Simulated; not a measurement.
# TaTi3: the cost of one run

Program: an electronic-structure code. Level of theory: DFT PBE, scalar-relativistic, plane waves, PAW. These are calculated values, not measurements.

1 further run of the same task is left out (it didn't finish).

### 1 The starting structure

The structure is tetragonal, space group I4/mmm (No. 139). The conventional cell has a = 3.996 Å, b = 3.996 Å, c = 8.796 Å, α = 90.00°, β = 90.00°, γ = 90.00°. Around Ti (site symmetry -4m2) lie 8 Ti at 2.83 to 2.97 Å and 4 Ta at 2.97 Å. Ti (site symmetry 4/mmm) has 4 Ta at 2.83 Å and 8 Ti at 2.97 Å as nearest neighbours. Ta (site symmetry 4/mmm) is surrounded by 12 Ti at 2.83 to 2.97 Å.

Coordinates:

```cif
data_structure
_symmetry_space_group_name_H-M 'I4/mmm'
_symmetry_Int_Tables_number 139
_cell_length_a 3.9957
_cell_length_b 3.9957
_cell_length_c 8.7959
_cell_angle_alpha 90.000
_cell_angle_beta 90.000
_cell_angle_gamma 90.000
_cell_volume 140.43
loop_
_atom_site_label
_atom_site_type_symbol
_atom_site_symmetry_multiplicity
_atom_site_Wyckoff_symbol
_atom_site_fract_x
_atom_site_fract_y
_atom_site_fract_z
_atom_site_occupancy
Ti1 Ti 4 d 0.00000 0.50000 0.25000 1
Ti2 Ti 2 b 0.50000 0.50000 0.00000 1
Ta1 Ta 2 a 0.00000 0.00000 0.00000 1
```

The structure comes from the Materials Project (structure only).

### 2 A change within the space group

What differs from the listed cell: strain xx, yy, zz, yz, xz, xy = +2.7, +2.7, +8.7, +0.0, +0.0, +0.0 %.

Input file input.yaml:

```yaml
crystal:
  lattice:
    - [-2.0522269066, 2.0522269066, 4.7815093532]
    - [2.0522269066, -2.0522269066, 4.7815093532]
    - [2.0522269066, 2.0522269066, -4.7815093532]
  atoms:
    - { symbol: Ti, position: [0.75, 0.25, 0.5] }
    - { symbol: Ti, position: [0.25, 0.75, 0.5] }
    - { symbol: Ti, position: [0.5, 0.5, 0.0] }
    - { symbol: Ta, position: [0.0, 0.0, 0.0] }
basis:
  ecutwfc: 420
kpoints:
  mp_grid: { grid: [14, 14, 14] }
hamiltonian:
  xc: pbe
scf:
  occupations: { method: gaussian, width: 0.1 }
output:
  forces: true
  stress: true
  eigenvalues: true
```

On the command line:

```console
$ dft run input.yaml --threads 1 --pin off --max-ram 1331MiB --backend cpu --events-out ev --progress --plain --runs-dir out
```

Q: Estimate wall time and peak memory on 1 thread of an x86-64 CPU, shared host.

About 52 s, with a peak of 0.71 GiB.
